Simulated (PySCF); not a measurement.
# C4H8BF: core binding energies at several levels of theory, part 2 of 3

PySCF 2.14.0. Atoms count from 0. The steps go on from the part before.

## Step 6: Core holes by ΔSCF: PBE, X2C

The job: settings as JSON, then the geometry in Å.

```
{"job": {"kind": "xps", "xc": "PBE"}, "charge": 0, "multiplicity": 1}
C     -1.211828    -0.975570     0.183051
B     -0.270740     0.268565    -0.019734
C     -0.834123     1.730048    -0.188149
C      1.283345     0.107403    -0.064673
C      1.981948    -1.022688     0.086755
F      1.425008    -2.207279     0.303718
H     -2.283523    -0.732263     0.153731
H     -1.000663    -1.755455    -0.568123
H     -0.988511    -1.459396     1.150422
H     -1.927080     1.817830    -0.111400
H     -0.372199     2.407785     0.551973
H     -0.522893     2.129586    -1.171028
H      1.918141     0.986237    -0.228130
H      3.075368    -1.103561     0.054325
```

Method: delta-SCF UKS PBE, pcX-2 on the ionised atom, pcseg-1 elsewhere, spin-free X2C.

Output:

```text
ground state, core basis on atom 0 (C), 155 functions
  cycle   1  E = -281.54051950  |g| = 7.33e-01
  cycle   2  E = -281.19075843  |g| = 1.31e+00
  cycle   3  E = -281.65094307  |g| = 3.22e-01
  cycle   4  E = -281.68048032  |g| = 6.22e-02
  cycle   5  E = -281.68098102  |g| = 3.87e-02
  cycle   6  E = -281.68128470  |g| = 5.73e-03
  cycle   7  E = -281.68129051  |g| = 2.37e-03
  cycle   8  E = -281.68129261  |g| = 3.04e-04
  E(ground) = -281.68095670 Eh
hole in C 1s of atom 0
  cycle   1  E = -270.50862851  |g| = 1.52e+00
  cycle   2  E = -269.70992170  |g| = 1.91e+00
  cycle   3  E = -270.99745143  |g| = 3.62e-01
  cycle   4  E = -271.00313540  |g| = 3.05e-01
  cycle   5  E = -271.05846891  |g| = 8.10e-02
  cycle   6  E = -271.06166640  |g| = 3.17e-02
  cycle   7  E = -271.06217584  |g| = 6.38e-03
  cycle   8  E = -271.06218875  |g| = 3.83e-03
  cycle   9  E = -271.06219385  |g| = 6.32e-04
  cycle  10  E = -271.06219431  |g| = 3.14e-04
  E(ion) = -271.06188301 Eh   <S^2> = 0.7599   hole on atom = 1.000   binding energy = 288.960 eV
ground state, core basis on atom 1 (B), 155 functions
  cycle   1  E = -281.67656384  |g| = 5.59e-02
  cycle   2  E = -281.67650821  |g| = 1.78e-02
  cycle   3  E = -281.67630160  |g| = 3.16e-02
  cycle   4  E = -281.67658514  |g| = 8.36e-03
  cycle   5  E = -281.67660440  |g| = 9.94e-04
  cycle   6  E = -281.67660410  |g| = 2.77e-04
  E(ground) = -281.67664432 Eh
hole in B 1s of atom 1
  cycle   1  E = -274.10390159  |g| = 1.19e+00
  cycle   2  E = -272.29239847  |g| = 2.08e+00
  cycle   3  E = -274.35859554  |g| = 5.38e-01
  cycle   4  E = -274.45725728  |g| = 3.59e-01
  cycle   5  E = -274.52296300  |g| = 1.15e-01
  cycle   6  E = -274.52899365  |g| = 5.06e-02
  cycle   7  E = -274.53027576  |g| = 1.43e-02
  cycle   8  E = -274.53040140  |g| = 5.14e-03
  cycle   9  E = -274.53041311  |g| = 2.38e-03
  cycle  10  E = -274.53041588  |g| = 1.11e-03
  cycle  11  E = -274.53041708  |g| = 3.74e-04
  E(ion) = -274.53041400 Eh   <S^2> = 0.7868   hole on atom = 1.000   binding energy = 194.459 eV
ground state, core basis on atom 3 (C), 155 functions
  cycle   1  E = -281.68292093  |g| = 7.27e-02
  cycle   2  E = -281.68269270  |g| = 3.32e-02
  cycle   3  E = -281.68198698  |g| = 6.11e-02
  cycle   4  E = -281.68296481  |g| = 8.22e-03
  cycle   5  E = -281.68298313  |g| = 6.04e-04
  cycle   6  E = -281.68298314  |g| = 2.87e-04
  E(ground) = -281.68269794 Eh
hole in C 1s of atom 3
  cycle   1  E = -270.48931975  |g| = 1.53e+00
  cycle   2  E = -269.25081873  |g| = 2.20e+00
  cycle   3  E = -270.88557099  |g| = 6.48e-01
  cycle   4  E = -270.98192614  |g| = 4.49e-01
  cycle   5  E = -271.04900804  |g| = 1.13e-01
  cycle   6  E = -271.05316776  |g| = 4.87e-02
  cycle   7  E = -271.05432057  |g| = 8.15e-03
  cycle   8  E = -271.05434973  |g| = 3.88e-03
  cycle   9  E = -271.05435742  |g| = 7.11e-04
  cycle  10  E = -271.05435761  |g| = 2.91e-04
  E(ion) = -271.05417879 Eh   <S^2> = 0.7673   hole on atom = 1.000   binding energy = 289.217 eV
ground state, core basis on atom 4 (C), 155 functions
  cycle   1  E = -281.68634866  |g| = 7.77e-02
  cycle   2  E = -281.68533501  |g| = 7.02e-02
  cycle   3  E = -281.68546217  |g| = 6.35e-02
  cycle   4  E = -281.68648677  |g| = 1.92e-02
  cycle   5  E = -281.68656356  |g| = 1.29e-03
  cycle   6  E = -281.68656375  |g| = 3.26e-04
  E(ground) = -281.68647127 Eh
hole in C 1s of atom 4
  cycle   1  E = -270.38631754  |g| = 1.52e+00
  cycle   2  E = -264.65527825  |g| = 3.17e+00
  cycle   3  E = -269.62223285  |g| = 1.57e+00
  cycle   4  E = -270.78230905  |g| = 6.37e-01
  cycle   5  E = -270.84668569  |g| = 4.79e-01
  cycle   6  E = -270.93747615  |g| = 1.67e-01
  cycle   7  E = -270.95011322  |g| = 5.56e-02
  cycle   8  E = -270.95163941  |g| = 1.29e-02
  cycle   9  E = -270.95172115  |g| = 3.53e-03
  cycle  10  E = -270.95172933  |g| = 1.43e-03
  cycle  11  E = -270.95173121  |g| = 7.08e-04
  cycle  12  E = -270.95173163  |g| = 3.21e-04
  E(ion) = -270.95171254 Eh   <S^2> = 0.7765   hole on atom = 1.000   binding energy = 292.108 eV
ground state, core basis on atom 5 (F), 155 functions
  cycle   1  E = -281.73192720  |g| = 1.39e-01
  cycle   2  E = -281.73079222  |g| = 9.55e-02
  cycle   3  E = -281.73031890  |g| = 1.06e-01
  cycle   4  E = -281.73209577  |g| = 2.02e-02
  cycle   5  E = -281.73221232  |g| = 1.04e-03
  cycle   6  E = -281.73221179  |g| = 2.69e-04
  E(ground) = -281.73236009 Eh
hole in F 1s of atom 5
  cycle   1  E = -255.38477963  |g| = 2.62e+00
  cycle   2  E = -252.88279850  |g| = 2.93e+00
  cycle   3  E = -254.81369956  |g| = 1.45e+00
  cycle   4  E = -256.19657560  |g| = 4.68e-01
  cycle   5  E = -256.28629158  |g| = 1.53e-01
  cycle   6  E = -256.29151199  |g| = 1.15e-01
  cycle   7  E = -256.29867506  |g| = 1.79e-02
  cycle   8  E = -256.29883661  |g| = 5.93e-03
  cycle   9  E = -256.29885478  |g| = 1.04e-03
  cycle  10  E = -256.29885446  |g| = 4.11e-04
  E(ion) = -256.29920617 Eh   <S^2> = 0.7544   hole on atom = 1.000   binding energy = 692.071 eV
```

Run time: 42 s. Hardware: 1 thread of Arm Neoverse N1, shared host; peak memory 0.55 GiB.

Binding energies by hole, beside the orbital energy of the ground state; the difference holds orbital relaxation and, for a density functional, its self-interaction error:

```
     hole  stands for                environment  ΔSCF (eV)  −ε (eV)   ⟨S²⟩
C1s on C0      C0, C2  methyl carbon bonded to B     288.96    268.1  0.760
B1s on B1          B1        boron bonded to 3 C     194.46    176.7  0.787
C1s on C3          C3                  alkene CH     289.22    268.7  0.767
C1s on C4          C4                  alkene CH     292.11    271.6  0.776
F1s on F5          F5           vinylic fluorine     692.07    661.3  0.754
```

Each hole run stands for the others of its class of like atoms.

## Step 7: Core holes by ΔSCF: HF, X2C

Same as in step 6 but for these lines:

```diff
@@ -1,2 +1,2 @@
-{"job": {"kind": "xps", "xc": "PBE"}, "charge": 0, "multiplicity": 1}
+{"job": {"kind": "xps", "xc": "HF"}, "charge": 0, "multiplicity": 1}
 C     -1.211828    -0.975570     0.183051
```

With the program's defaults for keys left out, this is: delta-SCF UKS HF, pcX-2 on the ionised atom, pcseg-1 elsewhere, spin-free X2C.

Output:

```text
ground state, core basis on atom 0 (C), 155 functions
  cycle   1  E = -280.23887132  |g| = 5.67e-01
  cycle   2  E = -280.31760059  |g| = 2.82e-01
  cycle   3  E = -280.33419988  |g| = 7.04e-02
  cycle   4  E = -280.33599347  |g| = 1.27e-02
  cycle   5  E = -280.33606710  |g| = 4.61e-03
  cycle   6  E = -280.33608010  |g| = 1.54e-03
  cycle   7  E = -280.33608226  |g| = 7.95e-04
  cycle   8  E = -280.33608259  |g| = 2.07e-04
  E(ground) = -280.33608259 Eh
hole in C 1s of atom 0
  cycle   1  E = -269.14448998  |g| = 1.49e+00
  cycle   2  E = -269.51809806  |g| = 7.22e-01
  cycle   3  E = -269.68786029  |g| = 9.45e-02
  cycle   4  E = -269.69153998  |g| = 1.95e-02
  cycle   5  E = -269.69206273  |g| = 1.25e-02
  cycle   6  E = -269.69237471  |g| = 5.87e-03
  cycle   7  E = -269.69244686  |g| = 1.92e-03
  cycle   8  E = -269.69245356  |g| = 8.12e-04
  cycle   9  E = -269.69245434  |g| = 2.56e-04
  E(ion) = -269.69245434 Eh   <S^2> = 0.7821   hole on atom = 1.000   binding energy = 289.628 eV
ground state, core basis on atom 1 (B), 155 functions
  cycle   1  E = -280.33147597  |g| = 2.31e-02
  cycle   2  E = -280.33153894  |g| = 3.64e-03
  cycle   3  E = -280.33154204  |g| = 1.38e-03
  cycle   4  E = -280.33154258  |g| = 3.16e-04
  E(ground) = -280.33154258 Eh
hole in B 1s of atom 1
  cycle   1  E = -272.74043357  |g| = 1.16e+00
  cycle   2  E = -272.97432019  |g| = 5.97e-01
  cycle   3  E = -273.13367868  |g| = 1.54e-01
  cycle   4  E = -273.14590539  |g| = 2.83e-02
  cycle   5  E = -273.14671027  |g| = 1.40e-02
  cycle   6  E = -273.14706817  |g| = 7.32e-03
  cycle   7  E = -273.14719296  |g| = 4.36e-03
  cycle   8  E = -273.14726252  |g| = 3.12e-03
  cycle   9  E = -273.14731934  |g| = 2.71e-03
  cycle  10  E = -273.14737143  |g| = 2.52e-03
  cycle  11  E = -273.14744593  |g| = 2.27e-03
  cycle  12  E = -273.14759909  |g| = 1.71e-03
  cycle  13  E = -273.14767139  |g| = 1.20e-03
  cycle  14  E = -273.14767712  |g| = 6.15e-04
  cycle  15  E = -273.14768190  |g| = 2.23e-04
  E(ion) = -273.14768190 Eh   <S^2> = 0.8607   hole on atom = 1.000   binding energy = 195.483 eV
ground state, core basis on atom 3 (C), 155 functions
  cycle   1  E = -280.33901457  |g| = 2.65e-02
  cycle   2  E = -280.33908725  |g| = 3.60e-03
  cycle   3  E = -280.33909166  |g| = 1.62e-03
  cycle   4  E = -280.33909235  |g| = 4.18e-04
  E(ground) = -280.33909235 Eh
hole in C 1s of atom 3
  cycle   1  E = -269.12228776  |g| = 1.50e+00
  cycle   2  E = -269.44581567  |g| = 8.41e-01
  cycle   3  E = -269.67910550  |g| = 1.29e-01
  cycle   4  E = -269.68648595  |g| = 3.47e-02
  cycle   5  E = -269.68742434  |g| = 1.93e-02
  cycle   6  E = -269.68830238  |g| = 1.31e-02
  cycle   7  E = -269.68882852  |g| = 9.21e-03
  cycle   8  E = -269.68928438  |g| = 6.36e-03
  cycle   9  E = -269.68956761  |g| = 2.58e-03
  cycle  10  E = -269.68961416  |g| = 9.07e-04
  cycle  11  E = -269.68961676  |g| = 3.61e-04
  E(ion) = -269.68961676 Eh   <S^2> = 0.8597   hole on atom = 1.000   binding energy = 289.787 eV
ground state, core basis on atom 4 (C), 155 functions
  cycle   1  E = -280.34358032  |g| = 3.21e-02
  cycle   2  E = -280.34370862  |g| = 8.21e-03
  cycle   3  E = -280.34372199  |g| = 4.05e-03
  cycle   4  E = -280.34372578  |g| = 4.71e-04
  E(ground) = -280.34372578 Eh
hole in C 1s of atom 4
  cycle   1  E = -268.99743258  |g| = 1.48e+00
  cycle   2  E = -269.28588079  |g| = 9.31e-01
  cycle   3  E = -269.55969188  |g| = 1.47e-01
  cycle   4  E = -269.57089062  |g| = 4.65e-02
  cycle   5  E = -269.57288160  |g| = 2.73e-02
  cycle   6  E = -269.57483658  |g| = 2.00e-02
  cycle   7  E = -269.57615935  |g| = 1.68e-02
  cycle   8  E = -269.57793938  |g| = 1.40e-02
  cycle   9  E = -269.57979249  |g| = 5.87e-03
  cycle  10  E = -269.58003654  |g| = 1.85e-03
  cycle  11  E = -269.58004621  |g| = 8.08e-04
  cycle  12  E = -269.58004807  |g| = 3.93e-04
  E(ion) = -269.58004807 Eh   <S^2> = 1.0616   hole on atom = 1.000   binding energy = 292.895 eV
ground state, core basis on atom 5 (F), 155 functions
  cycle   1  E = -280.39292832  |g| = 3.94e-02
  cycle   2  E = -280.39303656  |g| = 8.64e-03
  cycle   3  E = -280.39304771  |g| = 4.88e-03
  cycle   4  E = -280.39305130  |g| = 7.19e-04
  cycle   5  E = -280.39305162  |g| = 1.82e-04
  E(ground) = -280.39305162 Eh
hole in F 1s of atom 5
  cycle   1  E = -254.05108601  |g| = 2.56e+00
  cycle   2  E = -254.71619840  |g| = 1.17e+00
  cycle   3  E = -254.94766132  |g| = 9.03e-02
  cycle   4  E = -254.95055018  |g| = 2.95e-02
  cycle   5  E = -254.95102506  |g| = 1.21e-02
  cycle   6  E = -254.95121560  |g| = 4.77e-03
  cycle   7  E = -254.95124064  |g| = 1.60e-03
  cycle   8  E = -254.95124673  |g| = 1.25e-03
  cycle   9  E = -254.95125249  |g| = 1.22e-03
  cycle  10  E = -254.95125708  |g| = 1.22e-03
  cycle  11  E = -254.95125213  |g| = 1.21e-03
  cycle  12  E = -254.95117835  |g| = 1.14e-03
  cycle  13  E = -254.95100546  |g| = 1.91e-03
  cycle  14  E = -254.95102120  |g| = 2.52e-03
  cycle  15  E = -254.95121770  |g| = 2.80e-03
  cycle  16  E = -254.95129010  |g| = 3.25e-03
  cycle  17  E = -254.95130648  |g| = 4.81e-03
  cycle  18  E = -254.95121303  |g| = 3.34e-03
  cycle  19  E = -254.95122352  |g| = 3.47e-03
  cycle  20  E = -254.95125975  |g| = 4.20e-03
  cycle  21  E = -254.95121744  |g| = 3.99e-03
  cycle  22  E = -254.95122809  |g| = 3.89e-03
  cycle  23  E = -254.95121960  |g| = 5.29e-03
  cycle  24  E = -254.95100046  |g| = 3.42e-03
  cycle  25  E = -254.95124595  |g| = 5.46e-03
  cycle  26  E = -254.95142078  |g| = 5.59e-03
  cycle  27  E = -254.95103518  |g| = 5.24e-03
  cycle  28  E = -254.95092014  |g| = 7.31e-03
  cycle  29  E = -254.95140363  |g| = 1.48e-02
  cycle  30  E = -254.95081913  |g| = 1.88e-03
  cycle  31  E = -254.95117444  |g| = 1.32e-03
  cycle  32  E = -254.95149574  |g| = 5.40e-03
  cycle  33  E = -254.95152162  |g| = 5.61e-03
  cycle  34  E = -254.95152825  |g| = 6.98e-03
  cycle  35  E = -254.95147802  |g| = 8.16e-03
  cycle  36  E = -254.95156357  |g| = 5.02e-03
  cycle  37  E = -254.95157696  |g| = 1.19e-03
  cycle  38  E = -254.95157669  |g| = 8.08e-04
  cycle  39  E = -254.95157959  |g| = 3.96e-04
  E(ion) = -254.95157959 Eh   <S^2> = 0.8275   hole on atom = 1.000   binding energy = 692.298 eV
```

Wall time 58 s (1 thread of Arm Neoverse N1, shared host); peak memory 0.55 GiB.

The holes in one table. −ε is the ground-state orbital energy:

```
     hole  stands for                environment          ΔSCF (eV)  −ε (eV)   ⟨S²⟩
C1s on C0      C0, C2  methyl carbon bonded to B             289.63    304.5  0.782
B1s on B1          B1        boron bonded to 3 C  195.48 (doubtful)    206.6  0.861
C1s on C3          C3                  alkene CH  289.79 (doubtful)    305.2  0.860
C1s on C4          C4                  alkene CH  292.89 (doubtful)    308.7  1.062
F1s on F5          F5           vinylic fluorine             692.30    716.8  0.828
```

Each hole run stands for the others of its class of like atoms.

Doubtful: the ion did not converge, its hole moved, or its ⟨S²⟩ is well above 0.75.

## Step 8: Core holes by ΔSCF: SCAN, X2C

Same as in step 7 but for these lines:

```diff
@@ -1,2 +1,2 @@
-{"job": {"kind": "xps", "xc": "HF"}, "charge": 0, "multiplicity": 1}
+{"job": {"kind": "xps", "basis": "pcX-1"}, "charge": 0, "multiplicity": 1}
 C     -1.211828    -0.975570     0.183051
```

Method: delta-SCF UKS SCAN, pcX-1 on the ionised atom, pcseg-1 elsewhere, spin-free X2C.

Output:

```text
ground state, core basis on atom 0 (C), 134 functions
  cycle   1  E = -281.77458625  |g| = 6.99e-01
  cycle   2  E = -281.59110293  |g| = 1.05e+00
  cycle   3  E = -281.87755310  |g| = 2.52e-01
  cycle   4  E = -281.89635091  |g| = 5.18e-02
  cycle   5  E = -281.89671705  |g| = 3.17e-02
  cycle   6  E = -281.89691281  |g| = 5.71e-03
  cycle   7  E = -281.89691537  |g| = 2.23e-03
  cycle   8  E = -281.89691688  |g| = 5.42e-04
  cycle   9  E = -281.89691903  |g| = 4.64e-05
  E(ground) = -281.90140946 Eh
hole in C 1s of atom 0
  cycle   1  E = -270.69372814  |g| = 1.50e+00
  cycle   2  E = -270.22078304  |g| = 1.65e+00
  cycle   3  E = -271.20130422  |g| = 3.26e-01
  cycle   4  E = -271.22223384  |g| = 2.03e-01
  cycle   5  E = -271.24561399  |g| = 6.84e-02
  cycle   6  E = -271.24800228  |g| = 2.55e-02
  cycle   7  E = -271.24833591  |g| = 5.42e-03
  cycle   8  E = -271.24834622  |g| = 4.20e-03
  cycle   9  E = -271.24835567  |g| = 1.13e-03
  cycle  10  E = -271.24835640  |g| = 6.71e-04
  cycle  11  E = -271.24835630  |g| = 2.75e-04
  E(ion) = -271.25189920 Eh   <S^2> = 0.7666   hole on atom = 1.000   binding energy = 289.788 eV
ground state, core basis on atom 1 (B), 134 functions
  cycle   1  E = -281.89372247  |g| = 3.45e-02
  cycle   2  E = -281.89354875  |g| = 3.79e-02
  cycle   3  E = -281.89394029  |g| = 5.42e-03
  cycle   4  E = -281.89394234  |g| = 4.47e-03
  cycle   5  E = -281.89394946  |g| = 4.90e-04
  E(ground) = -281.89989572 Eh
hole in B 1s of atom 1
  cycle   1  E = -274.30063965  |g| = 1.17e+00
  cycle   2  E = -272.86507374  |g| = 1.86e+00
  cycle   3  E = -274.55151789  |g| = 5.18e-01
  cycle   4  E = -274.67664970  |g| = 2.66e-01
  cycle   5  E = -274.71095528  |g| = 9.74e-02
  cycle   6  E = -274.71561672  |g| = 3.57e-02
  cycle   7  E = -274.71623761  |g| = 1.37e-02
  cycle   8  E = -274.71636116  |g| = 7.13e-03
  cycle   9  E = -274.71639182  |g| = 4.09e-03
  cycle  10  E = -274.71640787  |g| = 2.16e-03
  cycle  11  E = -274.71641599  |g| = 1.02e-03
  cycle  12  E = -274.71641646  |g| = 2.32e-04
  E(ion) = -274.72351852 Eh   <S^2> = 0.8053   hole on atom = 1.000   binding energy = 195.279 eV
ground state, core basis on atom 3 (C), 134 functions
  cycle   1  E = -281.89734433  |g| = 3.54e-02
  cycle   2  E = -281.89674405  |g| = 5.87e-02
  cycle   3  E = -281.89756079  |g| = 1.31e-02
  cycle   4  E = -281.89760151  |g| = 5.17e-03
  cycle   5  E = -281.89760937  |g| = 6.66e-04
  cycle   6  E = -281.89760869  |g| = 1.94e-04
  E(ground) = -281.90259323 Eh
hole in C 1s of atom 3
  cycle   1  E = -270.67037436  |g| = 1.51e+00
  cycle   2  E = -269.84060578  |g| = 1.90e+00
  cycle   3  E = -271.08725317  |g| = 6.09e-01
  cycle   4  E = -271.19692748  |g| = 3.38e-01
  cycle   5  E = -271.23449790  |g| = 9.24e-02
  cycle   6  E = -271.23725011  |g| = 3.80e-02
  cycle   7  E = -271.23798210  |g| = 6.65e-03
  cycle   8  E = -271.23802631  |g| = 4.47e-03
  cycle   9  E = -271.23804990  |g| = 2.00e-03
  cycle  10  E = -271.23805944  |g| = 7.47e-04
  cycle  11  E = -271.23806026  |g| = 2.61e-04
  E(ion) = -271.24288836 Eh   <S^2> = 0.7861   hole on atom = 1.000   binding energy = 290.065 eV
ground state, core basis on atom 4 (C), 134 functions
  cycle   1  E = -281.89650692  |g| = 4.96e-02
  cycle   2  E = -281.89431245  |g| = 1.01e-01
  cycle   3  E = -281.89702024  |g| = 1.28e-02
  cycle   4  E = -281.89706055  |g| = 5.80e-03
  cycle   5  E = -281.89706574  |g| = 1.63e-03
  cycle   6  E = -281.89706662  |g| = 3.65e-04
  E(ground) = -281.90181012 Eh
hole in C 1s of atom 4
  cycle   1  E = -270.55431780  |g| = 1.50e+00
  cycle   2  E = -266.36859883  |g| = 2.85e+00
  cycle   3  E = -270.10214215  |g| = 1.41e+00
  cycle   4  E = -270.99516820  |g| = 5.62e-01
  cycle   5  E = -271.09433505  |g| = 2.43e-01
  cycle   6  E = -271.11833752  |g| = 1.09e-01
  cycle   7  E = -271.12403048  |g| = 2.77e-02
  cycle   8  E = -271.12446875  |g| = 8.43e-03
  cycle   9  E = -271.12456009  |g| = 4.58e-03
  cycle  10  E = -271.12462454  |g| = 2.87e-03
  cycle  11  E = -271.12464809  |g| = 2.06e-03
  cycle  12  E = -271.12465997  |g| = 1.17e-03
  cycle  13  E = -271.12466393  |g| = 5.42e-04
  cycle  14  E = -271.12466486  |g| = 1.92e-04
  E(ion) = -271.13014311 Eh   <S^2> = 0.8193   hole on atom = 1.000   binding energy = 293.112 eV
ground state, core basis on atom 5 (F), 134 functions
  cycle   1  E = -281.89397218  |g| = 4.45e-02
  cycle   2  E = -281.89315598  |g| = 6.29e-02
  cycle   3  E = -281.89416132  |g| = 1.90e-02
  cycle   4  E = -281.89424978  |g| = 1.05e-02
  cycle   5  E = -281.89427360  |g| = 1.90e-03
  cycle   6  E = -281.89427333  |g| = 3.25e-04
  E(ground) = -281.90086941 Eh
hole in F 1s of atom 5
  cycle   1  E = -255.52101155  |g| = 2.57e+00
  cycle   2  E = -254.54858391  |g| = 2.46e+00
  cycle   3  E = -255.80984226  |g| = 9.47e-01
  cycle   4  E = -256.20882542  |g| = 6.01e-01
  cycle   5  E = -256.40273376  |g| = 9.24e-02
  cycle   6  E = -256.40498007  |g| = 6.60e-02
  cycle   7  E = -256.40725993  |g| = 9.07e-03
  cycle   8  E = -256.40730297  |g| = 2.63e-03
  cycle   9  E = -256.40730809  |g| = 1.05e-03
  cycle  10  E = -256.40730924  |g| = 6.35e-04
  cycle  11  E = -256.40731095  |g| = 5.19e-04
  cycle  12  E = -256.40731273  |g| = 3.72e-04
  E(ion) = -256.42002395 Eh   <S^2> = 0.7571   hole on atom = 1.000   binding energy = 693.369 eV
```

Wall time 61 s (1 thread of Arm Neoverse N1, shared host); peak memory 0.55 GiB.

Binding energies by hole, beside the orbital energy of the ground state; the difference holds orbital relaxation and, for a density functional, its self-interaction error:

```
     hole  stands for                environment  ΔSCF (eV)  −ε (eV)   ⟨S²⟩
C1s on C0      C0, C2  methyl carbon bonded to B     289.79    272.5  0.767
B1s on B1          B1        boron bonded to 3 C     195.28    179.7  0.805
C1s on C3          C3                  alkene CH     290.07    273.1  0.786
C1s on C4          C4                  alkene CH     293.11    276.3  0.819
F1s on F5          F5           vinylic fluorine     693.37    667.1  0.757
```

Each hole run stands for the others of its class of like atoms.

(Continued in part 3 of 3.)
